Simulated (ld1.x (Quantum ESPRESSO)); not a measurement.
# Pseudopotential generation for Nd: PAW, PBE

Task: generate the file, and judge it by its errors in other configurations, its logarithmic derivatives, its ghosts and its cutoff.

Program: ld1.x (Quantum ESPRESSO) 7.5. Reference atom: PBE, scalar-relativistic, spherical and spin-unpolarised. All values are calculated.

### Step 1. Starting point

Typed settings, in words:

* element: neodymium (Nd, Z = 60)
* type: PAW
* frozen core: [Kr]
* valence charge: 24
* reference configuration: 4d10 4f4 5s2 5p6 5d0 6s2 6p0
* partial waves: 5s (bound): rcut 1.90, rcutus 2.25 bohr; 6s (bound): rcut 1.90, rcutus 2.25 bohr; 5p (bound): rcut 2.25, rcutus 2.65 bohr; 6p (bound, empty): rcut 2.25, rcutus 2.65 bohr; 4d (bound): rcut 0.95, rcutus 1.15 bohr; 5d (bound, empty): rcut 0.95, rcutus 1.15 bohr; 4f (bound): rcut 1.25, rcutus 1.45 bohr; 4f channel at 2.95 Ry: rcut 1.25, rcutus 1.45 bohr
* local potential: all-electron potential smoothed inside 2.05 bohr (lloc = -1)
* core correction: Bessel-smoothed model core inside 0.55 bohr
* augmentation charge: PSQ, inside the norm-conserving radii

The nodes and maxima of the atom's own shells, from an earlier all-electron run, set the scale for the radii.

All-electron outer shells of the reference configuration (PBE, scalar-relativistic, ld1.x):

| shell | level (eV) | outermost node (bohr) | outermost maximum (bohr) |
| --- | --- | --- | --- |
| 4s | -302.88 | 0.31 | 0.57 |
| 4p | -225.97 | 0.32 | 0.59 |
| 4d | -116.67 | 0.29 | 0.62 |
| 5s | -40.46 | 0.72 | 1.32 |
| 5p | -22.09 | 0.77 | 1.50 |
| 6s | -3.50 | 1.77 | 3.78 |
| 5d | -1.92 | 0.88 | 2.24 |
| 4f | -1.75 | – | 0.67 |
| 6p | -1.23 | 2.14 | 5.04 |

### Step 2. Generation

Nd.in reads:

```
 &input
   title='Nd', zed=60., rel=1, dft='PBE', iswitch=3,
   config='[Xe] 4f4 5d0 6s2 6p0',
   nld=4, rlderiv=2.90, eminld=-11.0, emaxld=5.0, deld=0.04
 /
 &inputp
   pseudotype=3, lpaw=.true., tm=.true., lloc=-1, rcloc=2.05,
   nlcc=.true., new_core_ps=.true., rcore=0.55,
   which_augfun='PSQ', rmatch_augfun_nc=.true.,
   file_pseudopw='Nd.UPF', file_wfcaegen='ae.wfc', file_wfcncgen='nc.wfc', file_beta='beta', file_chi='chi', file_wfcusgen='us.wfc'
 /
8
5S  1  0   2.00   0.00  1.90  2.25  0.0
6S  2  0   2.00   0.00  1.90  2.25  0.0
5P  2  1   6.00   0.00  2.25  2.65  0.0
6P  3  1   0.00   0.00  2.25  2.65  0.0
4D  3  2  10.00   0.00  0.95  1.15  0.0
5D  4  2   0.00   0.00  0.95  1.15  0.0
4F  4  3   4.00   0.00  1.25  1.45  0.0
4F  4  3   0.00   2.95  1.25  1.45  0.0
 &test
   configts(1)='4d10 4f4 5s2 5p6 5d0 6s2 6p0'
 /
```

Started as:

```console
$ ld1.x < Nd.in > Nd.out
```

What the program wrote to Nd.out (without the banner and most projector matrices):

```text
     Program LD1 v.7.5
     --------------------------- All-electron run ----------------------------

     Nd
     scalar relativistic calculation

     atomic number is 60.00
     dft =PBE   lsd =0 sic =0 latt =0  beta=0.20 tr2=1.0E-14
     Exchange-correlation= PBE
                           (   1   4   3   4   0   0   0)
     mesh =1257 r(mesh) = 100.04854 a.u. xmin = -7.00 dx = 0.01250
     1 Ry =  13.60569312 eV, c = 137.03599908

     n l     nl                  e(Ry)          e(Ha)          e(eV)
     1 0     1S 1( 2.00)     -3190.1189     -1595.0594    -43403.7785
     2 0     2S 1( 2.00)      -515.9784      -257.9892     -7020.2431
     2 1     2P 1( 6.00)      -461.2298      -230.6149     -6275.3515
     3 0     3S 1( 2.00)      -111.9436       -55.9718     -1523.0700
     3 1     3P 1( 6.00)       -94.6801       -47.3401     -1288.1884
     4 0     4S 1( 2.00)       -22.2614       -11.1307      -302.8824
     4 1     4P 1( 6.00)       -16.6084        -8.3042      -225.9694
     3 2     3D 1(10.00)       -70.7413       -35.3706      -962.4844
     5 0     5S 1( 2.00)        -2.9740        -1.4870       -40.4628
     5 1     5P 1( 6.00)        -1.6235        -0.8117       -22.0885
     4 2     4D 1(10.00)        -8.5754        -4.2877      -116.6739
     4 3     4F 1( 4.00)        -0.1287        -0.0644        -1.7511
     5 2     5D 1( 0.00)        -0.1409        -0.0705        -1.9173
     6 0     6S 1( 2.00)        -0.2574        -0.1287        -3.5017
     6 1     6P 1( 0.00)        -0.0905        -0.0453        -1.2318

     final scf error:  2.1E-15 reached in  33 iterations

     Etot =  -19247.976098 Ry,   -9623.988049 Ha, -261882.056035 eV

     Ekin =   20487.125564 Ry,   10243.562782 Ha,  278741.543394 eV
     Encl =  -46749.361189 Ry,  -23374.680594 Ha, -636057.462031 eV
     Eh   =    7458.516287 Ry,    3729.258143 Ha,  101478.283748 eV
     Exc  =    -444.256760 Ry,    -222.128380 Ha,   -6044.421145 eV

     normalization and overlap integrals

     s(1S/1S) =  1.000000  <r> =   0.0236  <r2> =    0.0008  r(max) =   0.0151
     s(2S/2S) =  1.000000  <r> =   0.1010  <r2> =    0.0120  r(max) =   0.0857
     s(2P/2P) =  1.000000  <r> =   0.0888  <r2> =    0.0096  r(max) =   0.0693
     s(3S/3S) =  1.000000  <r> =   0.2663  <r2> =    0.0810  r(max) =   0.2449
     s(3P/3P) =  1.000000  <r> =   0.2645  <r2> =    0.0811  r(max) =   0.2389
     s(4S/4S) =  1.000000  <r> =   0.6073  <r2> =    0.4161  r(max) =   0.5659
     s(4P/4P) =  1.000000  <r> =   0.6431  <r2> =    0.4703  r(max) =   0.5875
     s(3D/3D) =  1.000000  <r> =   0.2417  <r2> =    0.0688  r(max) =   0.1956
     s(5S/5S) =  1.000000  <r> =   1.4729  <r2> =    2.4409  r(max) =   1.3240
     s(5P/5P) =  1.000000  <r> =   1.7289  <r2> =    3.3995  r(max) =   1.5003
     s(4D/4D) =  1.000000  <r> =   0.7070  <r2> =    0.5802  r(max) =   0.6176
     s(4F/4F) =  1.000001  <r> =   1.1296  <r2> =    1.8440  r(max) =   0.6657
     s(5D/5D) =  1.000000  <r> =   3.3226  <r2> =   13.7749  r(max) =   2.2382
     s(6S/6S) =  1.000000  <r> =   4.4360  <r2> =   22.3352  r(max) =   3.7835
     s(6P/6P) =  1.000000  <r> =   6.1391  <r2> =   43.2793  r(max) =   5.0438

     ------------------------ End of All-electron run ------------------------

     --------------------- Generating PAW atomic setup --------------------

      Generating local potential from pseudized AE potential:
      Matching radius rcloc =   2.0500

      Local pseudo, rcloc= 2.025 Estimated cut-off energy=     6.11 Ry

      Computing core charge for nlcc:

       r > 0.55 : true rho core
      Core charge pseudized with two Bessel functions
      Integrated core pseudo-charge :  11.88
      Wfc-us  5S rcutus= 2.238  Estimated cut-off energy=    10.86 Ry
      Wfc-us  6S rcutus= 2.238  Estimated cut-off energy=    21.50 Ry
      Wfc-us  5P rcutus= 2.666  Estimated cut-off energy=    11.96 Ry
      Wfc-us  6P rcutus= 2.666  Estimated cut-off energy=    21.92 Ry
      Wfc-us  4D rcutus= 1.140  Estimated cut-off energy=    93.83 Ry
      Wfc-us  5D rcutus= 1.140  Estimated cut-off energy=   164.48 Ry
      Wfc-us  4F rcutus= 1.463  Estimated cut-off energy=    73.61 Ry
      Wfc-us  4F rcutus= 1.463  Estimated cut-off energy=   127.06 Ry

     Required augmentation: PSQ   radius:    2.650000

     Q pseudized with Bessel functions
     Expected ecutrho=     631.6955 due to l1=  2   l2=  3

     Estimated PAW energy = -908.118711 Ryd

     The PAW screened D coefficients
     7.17775     2.79718     0.00000     0.00000     0.00000     0.00000
     0.00000     0.00000
     2.79718     1.05618     0.00000     0.00000     0.00000     0.00000
     0.00000     0.00000
     0.00000     0.00000     0.68672     0.64945     0.00000     0.00000
     0.00000     0.00000
     0.00000     0.00000     0.64945     0.27194     0.00000     0.00000
     0.00000     0.00000
     0.00000     0.00000     0.00000     0.00000   -13.41821    -3.48601
     0.00000     0.00000
     0.00000     0.00000     0.00000     0.00000    -3.48601    -2.94226
     0.00000     0.00000
     0.00000     0.00000     0.00000     0.00000     0.00000     0.00000
    -2.65469    -3.23424
     0.00000     0.00000     0.00000     0.00000     0.00000     0.00000
    -3.23424   -11.58102

     The PAW descreened D coefficients (US)
    -0.02992    -0.19655     0.00000     0.00000     0.00000     0.00000
     0.00000     0.00000
    -0.19655    -0.88948     0.00000     0.00000     0.00000     0.00000
     0.00000     0.00000
     0.00000     0.00000     2.67252    -0.14318     0.00000     0.00000
     0.00000     0.00000
     0.00000     0.00000    -0.14318    -0.65862     0.00000     0.00000
     0.00000     0.00000
     0.00000     0.00000     0.00000     0.00000    -8.75802    -3.85925
     0.00000     0.00000
     0.00000     0.00000     0.00000     0.00000    -3.85925    -3.94361
     0.00000     0.00000
     0.00000     0.00000     0.00000     0.00000     0.00000     0.00000
     2.43451    -0.36573
     0.00000     0.00000     0.00000     0.00000     0.00000     0.00000
    -0.36573   -15.74711

     ------------------- End of pseudopotential generation -------------------

     [... the all-electron block is printed once more ...]


     Computing logarithmic derivative in   2.89193
     Computing logarithmic derivative in   2.89193
     Computing the partial wave expansion
     R is outside the sphere for l=    0 j= 0.00
     R is outside the sphere for l=    0 j= 0.00
     R is outside the sphere for l=    1 j= 0.00
     R is outside the sphere for l=    1 j= 0.00
     R is outside the sphere for l=    2 j= 0.00
     R is outside the sphere for l=    2 j= 0.00
     R is outside the sphere for l=    3 j= 0.00
     R is outside the sphere for l=    3 j= 0.00

     ---------------------- Testing the pseudopotential ----------------------

     Nd
     scalar relativistic calculation

     atomic number is 60.00   valence charge is 24.00
     dft = SLA  PW   PBX  PBC   lsd =0 sic =0 latt =0  beta=0.20 tr2=1.0E-14
     mesh =1257 r(mesh) = 100.04854 xmin = -7.00 dx = 0.01250

     n l     nl             e AE (Ry)        e PS (Ry)    De AE-PS (Ry)
     3 2     4D   1(10.00)       -8.57537       -8.57543        0.00005
     4 3     4F   1( 4.00)       -0.12871       -0.12876        0.00005
     1 0     5S   1( 2.00)       -2.97396       -2.97402        0.00006
     2 1     5P   1( 6.00)       -1.62347       -1.62352        0.00005
     4 2     5D   1( 0.00)       -0.14092       -0.14096        0.00004
     2 0     6S   1( 2.00)       -0.25737       -0.25740        0.00003
     3 1     6P   1( 0.00)       -0.09054       -0.09057        0.00003

     eps = 4.0E-15  iter = 14

     Etot =  -19247.976098 Ry,   -9623.988049 Ha, -261882.056035 eV
     Etotps =  -908.118716 Ry,    -454.059358 Ha,  -12355.584571 eV

     Ekin =     784.666364 Ry,     392.333182 Ha,   10675.929758 eV
     Encl =   -1678.126040 Ry,    -839.063020 Ha,  -22832.067926 eV
     Ehrt =     429.597658 Ry,     214.798829 Ha,    5844.973896 eV
     Ecxc =    -444.256698 Ry,    -222.128349 Ha,   -6044.420299 eV
     (Ecc =     -33.270027 Ry,     -16.635014 Ha,    -452.661779 eV)

     ---------------------- End of pseudopotential test ----------------------
```

Run time: 3.8 s. Hardware: 1 thread of Intel Xeon 6975P-C, shared host. This counts the later configuration tests of the new file too.

All-electron and pseudo partial waves u(r) = r·R(r), from the program's wave files:

| r (bohr) | 4f AE | 4f PS | 6s AE | 6s PS |
| --- | --- | --- | --- | --- |
| 0.132 | 0.1027 | 0.0011 | -0.0365 | -0.1182 |
| 0.265 | 0.4439 | 0.0169 | -0.0499 | -0.2281 |
| 0.398 | 0.7484 | 0.0742 | 0.1207 | -0.3204 |
| 0.530 | 0.9101 | 0.1902 | 0.1391 | -0.3883 |
| 0.663 | 0.9530 | 0.3563 | 0.0370 | -0.4292 |
| 0.795 | 0.9255 | 0.5302 | -0.0891 | -0.4414 |
| 0.928 | 0.8645 | 0.6637 | -0.1866 | -0.4266 |
| 1.060 | 0.7922 | 0.7216 | -0.2375 | -0.3887 |
| 1.193 | 0.7183 | 0.7061 | -0.2449 | -0.3323 |
| 1.325 | 0.6485 | 0.6485 | -0.2180 | -0.2636 |
| 1.458 | 0.5834 | 0.5834 | -0.1668 | -0.1869 |
| 1.590 | 0.5245 | 0.5245 | -0.1015 | -0.1080 |
| 1.723 | 0.4711 | 0.4711 | -0.0283 | -0.0289 |
| 1.855 | 0.4236 | 0.4236 | 0.0460 | 0.0470 |
| 1.988 | 0.3810 | 0.3810 | 0.1189 | 0.1195 |
| 2.120 | 0.3435 | 0.3435 | 0.1867 | 0.1868 |
| 2.252 | 0.3101 | 0.3101 | 0.2487 | 0.2487 |
| 2.385 | 0.2804 | 0.2804 | 0.3044 | 0.3044 |
| 2.518 | 0.2541 | 0.2541 | 0.3532 | 0.3532 |
| 2.650 | 0.2310 | 0.2310 | 0.3949 | 0.3949 |
| 2.782 | 0.2105 | 0.2105 | 0.4301 | 0.4301 |
| 2.915 | 0.1922 | 0.1922 | 0.4597 | 0.4597 |
| 3.048 | 0.1759 | 0.1759 | 0.4836 | 0.4836 |
| 3.180 | 0.1615 | 0.1615 | 0.5025 | 0.5025 |
| 3.312 | 0.1486 | 0.1486 | 0.5168 | 0.5168 |
| 3.445 | 0.1370 | 0.1370 | 0.5272 | 0.5272 |

[end of part 1 of 2]
